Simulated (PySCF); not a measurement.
# C₆N₆Ni (-3): ligand-field states, part 2 of 3

PySCF 2.14.0. Atoms count from 0. Earlier steps stand in the parts before.

### Step 5. Ligand-field states: state-averaged CASSCF (polar angle and twist at [54.7356, 45]°) in water

What the job is given:

```
{"job": {"kind": "lf", "basis": {"metal": "x2c-TZVPall", "ligand": "x2c-SVPall"}, "nevpt": true, "solvent": "water", "reuse": true}, "charge": -3, "metal": "Ni", "open_shell": "d7"}
Ni     0.000000     0.000000     0.000000
C      1.478515    -0.612421     1.131607
N      2.357326    -0.976436     1.804220
C     -0.208885     1.586642     1.131607
N     -0.333044     2.529723     1.804220
C     -1.269630    -0.974221     1.131607
N     -2.024282    -1.553286     1.804220
C      1.478515     0.612421    -1.131607
N      2.357326     0.976436    -1.804220
C     -1.269630     0.974221    -1.131607
N     -2.024282     1.553286    -1.804220
C     -0.208885    -1.586642    -1.131607
N     -0.333044    -2.529723    -1.804220
```

With the program's defaults for keys left out, this is: state-averaged CASSCF of the metal d shell, SC-NEVPT2 on the averaged canonical orbitals, state-interaction spin-orbit coupling.

Output:

```text
basis functions 216, electrons 109, active (7e, 5o)
start from the orbitals of the previous structure
stage 1: DIIS on the effective Fock matrix, level shift 0.30
cycle   1  E = -2057.3444844467  dE = -2.057e+03  max|g| = 2.621e+00
cycle   2  E = -2070.8138095556  dE = -1.347e+01  max|g| = 8.021e-01
cycle   3  E = -2072.3384939849  dE = -1.525e+00  max|g| = 7.237e-01
cycle   4  E = -2071.7561985017  dE =  5.823e-01  max|g| = 5.566e-01
cycle   5  E = -2072.2566866046  dE = -5.005e-01  max|g| = 3.827e-01
cycle   6  E = -2072.5666079973  dE = -3.099e-01  max|g| = 2.416e-01
cycle   7  E = -2072.7257992068  dE = -1.592e-01  max|g| = 1.951e-01
cycle   8  E = -2072.8161563236  dE = -9.036e-02  max|g| = 1.422e-01
cycle   9  E = -2072.8331109318  dE = -1.695e-02  max|g| = 1.600e-01
cycle  10  E = -2072.8551413405  dE = -2.203e-02  max|g| = 1.392e-01
cycle  11  E = -2072.7850357464  dE =  7.011e-02  max|g| = 1.376e-01
cycle  12  E = -2072.5662172205  dE =  2.188e-01  max|g| = 3.087e-01
cycle  13  E = -2072.2411974807  dE =  3.250e-01  max|g| = 5.017e-01
cycle  14  E = -2071.9144518369  dE =  3.267e-01  max|g| = 7.527e-01
cycle  15  E = -2071.6109582652  dE =  3.035e-01  max|g| = 9.302e-01
stage 2: quasi-Newton rotations from the point of smallest gradient
cycle  17  E = -2072.8247682479  dE = -3.973e-02  max|g| = 2.678e-01
cycle  18  E = -2072.8424064571  dE = -1.764e-02  max|g| = 1.567e-01
cycle  19  E = -2072.8832801047  dE = -4.087e-02  max|g| = 2.400e-02
cycle  20  E = -2072.8841728558  dE = -8.928e-04  max|g| = 5.041e-03
cycle  21  E = -2072.8842528126  dE = -7.996e-05  max|g| = 1.776e-03
cycle  22  E = -2072.8842589479  dE = -6.135e-06  max|g| = 9.168e-04
cycle  23  E = -2072.8842623681  dE = -3.420e-06  max|g| = 4.018e-04
cycle  24  E = -2072.8842630684  dE = -7.003e-07  max|g| = 1.943e-04
cycle  25  E = -2072.8842632284  dE = -1.600e-07  max|g| = 1.229e-04
cycle  26  E = -2072.8842632587  dE = -3.031e-08  max|g| = 3.010e-05
cycle  27  E = -2072.8842632611  dE = -2.353e-09  max|g| = 1.257e-05
cycle  28  E = -2072.8842632615  dE = -4.361e-10  max|g| = 7.778e-06
converged average energy = -2072.8842632615

 mult deg   label        CASSCF/cm-1   NEVPT2/cm-1
   2   2   2E                  0.0           0.0
   4   2   4E                 -0.6       23676.6
   4   1   4A2               789.1       25247.2
   2   1   2A1             16218.0       37480.7
   2   2   2E              16450.2       37792.0
   2   2   2E              17103.3       38699.1
   2   1   2A2             17327.7       39152.8
   2   2   2E              22730.5       43469.1
   2   1   2A2             22945.6       43750.3
   4   2   4E              19231.3       57685.3
   4   1   4A1             19293.7       57962.7
   2   2   2E              33119.4       60540.3
   2   1   2A1             34096.7       62621.6
   4   1   4A2             33161.1       68163.9
   4   2   4E              33837.8       68762.0
   2   1   2A1             46173.9       73205.6
   2   2   2E              46441.1       73743.2
   2   1   2A1             38116.8       75263.4
   2   1   2A2             41537.1       77690.0
   2   2   2E              41836.7       78021.8
   2   2   2E              44911.9       80907.0
   2   1   2A2             49174.9       82956.6
   2   2   2E              49934.6       83616.0
   2   2   2E              51860.4       85878.0
   2   1   2A1             52387.2       86296.7
   2   1   2A2             59721.8       92237.8
   4   1   4A2             43484.4       92671.7
   2   2   2E              62766.5      106189.7
   2   2   2E              70560.8      115509.8
   2   1   2A2             71396.3      116142.5
   2   2   2E              86728.0      118168.6
   2   1   2A1             92450.2      130047.5
   2   2   2E              93914.1      131740.1

spin-orbit levels / cm-1
      0.00  x2  2E 1.00
     39.69  x2  2E 1.00
  23179.77  x2  4E 0.96 4A2 0.04
  23488.79  x2  4E 0.97 4A2 0.03
  23795.02  x2  4E 0.94 4A2 0.06
  24206.49  x2  4E 1.00
  25382.38  x2  4A2 0.94 4E 0.06
  25446.94  x2  4A2 0.93 4E 0.07
  37392.52  x2  2A1 0.88 2E 0.06
  37543.14  x2  2E 0.92 2E 0.08
  37996.04  x2  2E 0.92 2A1 0.07
  38723.92  x2  2E 0.92 2E 0.08
  38822.52  x2  2E 0.79 2A2 0.15 2A1 0.03
  39345.89  x2  2A2 0.81 2E 0.18
  43373.93  x2  2E 0.99
  43490.12  x2  2E 0.63 2A2 0.37
  43980.41  x2  2A2 0.63 2E 0.37
  57570.86  x2  4E 1.00
  57651.48  x2  4E 0.89 4A1 0.11
  57729.37  x2  4E 0.73 4A1 0.26
  57923.25  x2  4E 0.93 4A1 0.07
  58090.39  x2  4A1 0.89 4E 0.11
  58177.79  x2  4A1 0.66 4E 0.33
  60497.76  x2  2E 0.99
  60688.41  x2  2E 0.99
  62678.48  x2  2A1 0.99
  68117.25  x2  4A2 0.87 4E 0.12
  68163.29  x2  4A2 0.87 4E 0.13
  68561.88  x2  4E 1.00
  68835.64  x2  4E 0.87 4A2 0.13
```

Run time: 29 s. Hardware: 1 thread of Arm Neoverse V1, shared host; peak memory 0.67 GiB.

Warnings kept with the result: strongly covalent, metal-shell active space is small for this complex.

Key values:

```csv
quantity,value
spin-orbit constant ζ,643 cm⁻¹
```

Powder susceptibility:

```csv
T (K),χT (cm³ K/mol),μ(eff)
2,0.134,1.04
20,0.283,1.50
100,0.389,1.76
300,0.408,1.80
```

### Step 6. Ligand-field states: state-averaged CASSCF (polar angle and twist at [52, 30]°) in water

What the job is given:

```
{"job": {"kind": "lf", "basis": {"metal": "x2c-TZVPall", "ligand": "x2c-SVPall"}, "nevpt": true, "solvent": "water", "reuse": true}, "charge": -3, "metal": "Ni", "open_shell": "d7"}
Ni     0.000000     0.000000     0.000000
C      1.491873    -0.399746     1.206696
N      2.378625    -0.637351     1.923942
C     -0.399746     1.491873     1.206696
N     -0.637351     2.378625     1.923942
C     -1.092127    -1.092127     1.206696
N     -1.741274    -1.741274     1.923942
C      1.491873     0.399746    -1.206696
N      2.378625     0.637351    -1.923942
C     -1.092127     1.092127    -1.206696
N     -1.741274     1.741274    -1.923942
C     -0.399746    -1.491873    -1.206696
N     -0.637351    -2.378625    -1.923942
```

With the program's defaults for keys left out, this is: state-averaged CASSCF of the metal d shell, SC-NEVPT2 on the averaged canonical orbitals, state-interaction spin-orbit coupling.

Output:

```text
basis functions 216, electrons 109, active (7e, 5o)
start from the orbitals of the previous structure
stage 1: DIIS on the effective Fock matrix, level shift 0.30
cycle   1  E = -2059.1367042576  dE = -2.059e+03  max|g| = 2.848e+00
cycle   2  E = -2070.8763628137  dE = -1.174e+01  max|g| = 7.956e-01
cycle   3  E = -2072.2730854843  dE = -1.397e+00  max|g| = 7.874e-01
cycle   4  E = -2072.0054249958  dE =  2.677e-01  max|g| = 5.217e-01
cycle   5  E = -2072.4462191587  dE = -4.408e-01  max|g| = 2.302e-01
cycle   6  E = -2072.6755863432  dE = -2.294e-01  max|g| = 9.485e-02
cycle   7  E = -2072.7718979385  dE = -9.631e-02  max|g| = 1.496e-01
cycle   8  E = -2072.8155057981  dE = -4.361e-02  max|g| = 1.572e-01
cycle   9  E = -2072.8193905196  dE = -3.885e-03  max|g| = 1.090e-01
cycle  10  E = -2072.8269365004  dE = -7.546e-03  max|g| = 8.511e-02
cycle  11  E = -2072.7094009240  dE =  1.175e-01  max|g| = 2.262e-01
cycle  12  E = -2072.2959692061  dE =  4.134e-01  max|g| = 4.610e-01
cycle  13  E = -2071.9870251014  dE =  3.089e-01  max|g| = 6.180e-01
cycle  14  E = -2071.7455390048  dE =  2.415e-01  max|g| = 8.269e-01
cycle  15  E = -2071.5086661307  dE =  2.369e-01  max|g| = 9.560e-01
stage 2: quasi-Newton rotations from the point of smallest gradient
cycle  17  E = -2072.8459327383  dE = -1.900e-02  max|g| = 1.414e-01
cycle  18  E = -2072.8625922556  dE = -1.666e-02  max|g| = 2.475e-02
cycle  19  E = -2072.8636520712  dE = -1.060e-03  max|g| = 5.001e-03
cycle  20  E = -2072.8637941197  dE = -1.420e-04  max|g| = 2.373e-03
cycle  21  E = -2072.8638161790  dE = -2.206e-05  max|g| = 8.286e-04
cycle  22  E = -2072.8638214847  dE = -5.306e-06  max|g| = 2.953e-04
cycle  23  E = -2072.8638224448  dE = -9.601e-07  max|g| = 1.517e-04
cycle  24  E = -2072.8638226397  dE = -1.949e-07  max|g| = 6.619e-05
cycle  25  E = -2072.8638226572  dE = -1.747e-08  max|g| = 4.905e-05
cycle  26  E = -2072.8638226645  dE = -7.330e-09  max|g| = 1.111e-05
cycle  27  E = -2072.8638226651  dE = -6.294e-10  max|g| = 3.842e-06
converged average energy = -2072.8638226651

 mult deg   label        CASSCF/cm-1   NEVPT2/cm-1
   2   2   2E                  0.0           0.0
   4   2   4E              -2253.8       20512.7
   4   1   4A2              1835.7       27418.8
   2   1   2A1             14170.0       34770.0
   2   2   2E              14737.3       35083.6
   2   2   2E              15907.8       37195.1
   2   1   2A2             16410.2       37713.5
   2   2   2E              20217.0       40532.1
   2   1   2A2             22102.0       43314.3
   4   2   4E              16960.4       54964.1
   4   1   4A1             17029.5       55751.9
   2   2   2E              30685.0       57521.2
   4   1   4A2             26914.7       62536.8
   2   1   2A1             34146.8       65733.2
   4   2   4E              31939.1       66413.0
   2   1   2A1             42698.0       68440.9
   2   2   2E              43368.9       70603.7
   2   1   2A1             35834.7       71965.2
   2   1   2A2             38197.5       73887.2
   2   2   2E              39289.6       74382.2
   2   1   2A2             43422.2       77427.8
   2   2   2E              42096.3       77465.9
   2   2   2E              45297.5       79757.0
   2   2   2E              50088.4       82013.5
   2   1   2A1             51289.5       83886.4
   2   1   2A2             56392.4       88293.4
   4   1   4A2             41464.9       89176.5
   2   2   2E              60629.1      104646.4
   2   2   2E              65688.2      110358.0
   2   2   2E              82046.0      112835.2
   2   1   2A2             69952.2      113585.4
   2   1   2A1             84606.9      120931.8
   2   2   2E              92188.9      128799.1

spin-orbit levels / cm-1
      0.00  x2  2E 1.00
    209.67  x2  2E 1.00
  20081.25  x2  4E 1.00
  20436.64  x2  4E 1.00
  20812.43  x2  4E 1.00
  21213.27  x2  4E 1.00
  27562.72  x2  4A2 1.00
  27584.08  x2  4A2 0.99
  34815.62  x2  2A1 0.97
  34857.88  x2  2E 0.98
  35514.01  x2  2E 0.99
  37212.26  x2  2E 0.98
  37397.88  x2  2E 0.87 2A2 0.11
  37964.38  x2  2A2 0.87 2E 0.12
  40646.06  x2  2E 0.98
  40702.22  x2  2E 0.99
  43455.36  x2  2A2 0.99
  54867.09  x2  4E 1.00
  55015.66  x2  4E 0.98
  55181.86  x2  4E 0.97
  55381.51  x2  4E 0.98
  55902.09  x2  4A1 0.98
  55942.38  x2  4A1 0.95 4E 0.04
  57639.21  x2  2E 0.99
  57696.50  x2  2E 0.99
  62665.97  x2  4A2 0.99
  62740.41  x2  4A2 0.99
  65838.07  x2  2A1 0.96 4E 0.04
  66279.68  x2  4E 1.00
  66470.20  x2  4E 0.99
```

Run time: 29 s. Hardware: 1 thread of Arm Neoverse V1, shared host; peak memory 0.65 GiB.

Warnings kept with the result: strongly covalent, metal-shell active space is small for this complex.

Key values:

```csv
quantity,value
spin-orbit constant ζ,635 cm⁻¹
```

Powder susceptibility:

```csv
T (K),χT (cm³ K/mol),μ(eff)
2,0.062,0.71
20,0.095,0.87
100,0.231,1.36
300,0.365,1.71
```

### Step 7. Ligand-field states: state-averaged CASSCF (polar angle and twist at [50, 15]°) in water

What the job is given:

```
{"job": {"kind": "lf", "basis": {"metal": "x2c-TZVPall", "ligand": "x2c-SVPall"}, "nevpt": true, "solvent": "water", "reuse": true}, "charge": -3, "metal": "Ni", "open_shell": "d7"}
Ni     0.000000     0.000000     0.000000
C      1.488602    -0.195978     1.259864
N      2.373409    -0.312465     2.008711
C     -0.574579     1.387156     1.259864
N     -0.916102     2.211665     2.008711
C     -0.914023    -1.191178     1.259864
N     -1.457307    -1.899200     2.008711
C      1.488602     0.195978    -1.259864
N      2.373409     0.312465    -2.008711
C     -0.914023     1.191178    -1.259864
N     -1.457307     1.899200    -2.008711
C     -0.574579    -1.387156    -1.259864
N     -0.916102    -2.211665    -2.008711
```

Level: state-averaged CASSCF of the metal d shell, SC-NEVPT2 on the averaged canonical orbitals, state-interaction spin-orbit coupling.

Output:

```text
basis functions 216, electrons 109, active (7e, 5o)
start from the orbitals of the previous structure
stage 1: DIIS on the effective Fock matrix, level shift 0.30
cycle   1  E = -2059.7585739586  dE = -2.060e+03  max|g| = 2.817e+00
cycle   2  E = -2070.8111013161  dE = -1.105e+01  max|g| = 8.590e-01
cycle   3  E = -2072.1545784676  dE = -1.343e+00  max|g| = 9.152e-01
cycle   4  E = -2072.3679039454  dE = -2.133e-01  max|g| = 3.473e-01
cycle   5  E = -2072.6886438636  dE = -3.207e-01  max|g| = 2.021e-01
cycle   6  E = -2072.7972644477  dE = -1.086e-01  max|g| = 1.813e-01
cycle   7  E = -2072.7975896163  dE = -3.252e-04  max|g| = 1.724e-01
cycle   8  E = -2072.8242608126  dE = -2.667e-02  max|g| = 8.330e-02
cycle   9  E = -2072.6908758803  dE =  1.334e-01  max|g| = 2.177e-01
cycle  10  E = -2072.4306342409  dE =  2.602e-01  max|g| = 3.643e-01
cycle  11  E = -2072.1265276500  dE =  3.041e-01  max|g| = 5.461e-01
cycle  12  E = -2071.8051497031  dE =  3.214e-01  max|g| = 7.604e-01
cycle  13  E = -2071.5118375783  dE =  2.933e-01  max|g| = 9.266e-01
cycle  14  E = -2071.1033909768  dE =  4.084e-01  max|g| = 9.979e-01
cycle  15  E = -2070.7377058368  dE =  3.657e-01  max|g| = 1.111e+00
stage 2: quasi-Newton rotations from the point of smallest gradient
cycle  17  E = -2072.8286882922  dE = -4.427e-03  max|g| = 1.522e-01
cycle  18  E = -2072.8449677399  dE = -1.628e-02  max|g| = 8.756e-03
cycle  19  E = -2072.8453443601  dE = -3.766e-04  max|g| = 4.560e-03
cycle  20  E = -2072.8454454888  dE = -1.011e-04  max|g| = 2.734e-03
cycle  21  E = -2072.8454750776  dE = -2.959e-05  max|g| = 1.396e-03
cycle  22  E = -2072.8454820667  dE = -6.989e-06  max|g| = 4.044e-04
cycle  23  E = -2072.8454829491  dE = -8.824e-07  max|g| = 1.252e-04
cycle  24  E = -2072.8454831161  dE = -1.670e-07  max|g| = 4.300e-05
cycle  25  E = -2072.8454831300  dE = -1.388e-08  max|g| = 1.416e-05
cycle  26  E = -2072.8454831319  dE = -1.893e-09  max|g| = 5.976e-06
converged average energy = -2072.8454831319

 mult deg   label        CASSCF/cm-1   NEVPT2/cm-1
   2   2   2E                  0.0           0.0
   4   2   4E              -5339.7       16115.4
   4   1   4A2              3418.0       29490.0
   2   2   2E              11775.2       30733.9
   2   1   2A1             11313.5       30864.2
   2   2   2E              13234.5       32608.8
   2   1   2A2             14477.2       34010.1
   2   2   2E              16758.6       36607.1
   2   1   2A2             21711.7       43436.5
   4   2   4E              13737.2       50872.9
   4   1   4A1             13911.3       52197.7
   4   1   4A2             17838.1       53592.3
   2   2   2E              29224.5       57848.7
   2   1   2A1             38466.3       62113.3
   4   2   4E              28958.9       62418.2
   2   2   2E              35493.1       65692.4
   2   2   2E              38185.4       66761.0
   2   1   2A1             33692.0       67406.1
   2   1   2A1             31922.8       67516.4
   2   1   2A2             33413.9       68055.6
   2   2   2E              37102.2       69223.2
   2   1   2A2             36032.4       70157.7
   2   2   2E              39419.2       73823.8
   2   2   2E              48219.1       78286.5
   2   1   2A1             49945.0       80774.6
   2   1   2A2             52157.3       82775.1
   4   1   4A2             38929.0       84958.7
   2   2   2E              57456.7      102741.9
   2   2   2E              75679.2      104250.3
   2   2   2E              60950.1      105592.2
   2   1   2A2             67428.0      109644.7
   2   1   2A1             75287.5      109726.8
   2   2   2E              89484.9      124288.9

spin-orbit levels / cm-1
      0.00  x2  2E 1.00
    436.45  x2  2E 1.00
  15747.91  x2  4E 1.00
  16132.83  x2  4E 1.00
  16548.93  x2  4E 1.00
  16996.33  x2  4E 1.00
  29714.91  x2  4A2 0.96 2E 0.03
  29724.22  x2  4A2 0.98
  30459.68  x2  2E 0.96 4A2 0.03
  31015.95  x2  2A1 0.94
  31491.38  x2  2E 0.98
  32778.79  x2  2E 0.99
  32953.95  x2  2E 0.98
  34332.95  x2  2A2 0.97
  36651.12  x2  2E 0.99
  37105.30  x2  2E 0.99
  43660.86  x2  2A2 1.00
  50844.27  x2  4E 1.00
  51002.53  x2  4E 0.99
  51207.55  x2  4E 0.99
  51459.30  x2  4E 0.99
  52187.45  x2  4A1 0.84 4A2 0.16
  52439.01  x2  4A1 0.97
  53913.70  x2  4A2 0.96
  54204.23  x2  4A2 0.84 4A1 0.16
  57947.30  x2  2E 0.99
  58220.78  x2  2E 0.98
  62374.50  x2  2A1 0.70 4E 0.29
  62386.68  x2  4E 0.72 2A1 0.27
  62497.91  x2  4E 0.96
```

Wall time 28 s (1 thread of Arm Neoverse V1, shared host); peak memory 0.62 GiB.

Warnings kept with the result: strongly covalent, metal-shell active space is small for this complex.

In short:

```csv
quantity,value
spin-orbit constant ζ,626 cm⁻¹
```

Powder susceptibility:

```csv
T (K),χT (cm³ K/mol),μ(eff)
2,0.021,0.41
20,0.037,0.55
100,0.110,0.94
300,0.270,1.47
```

(Continued in part 3 of 3.)
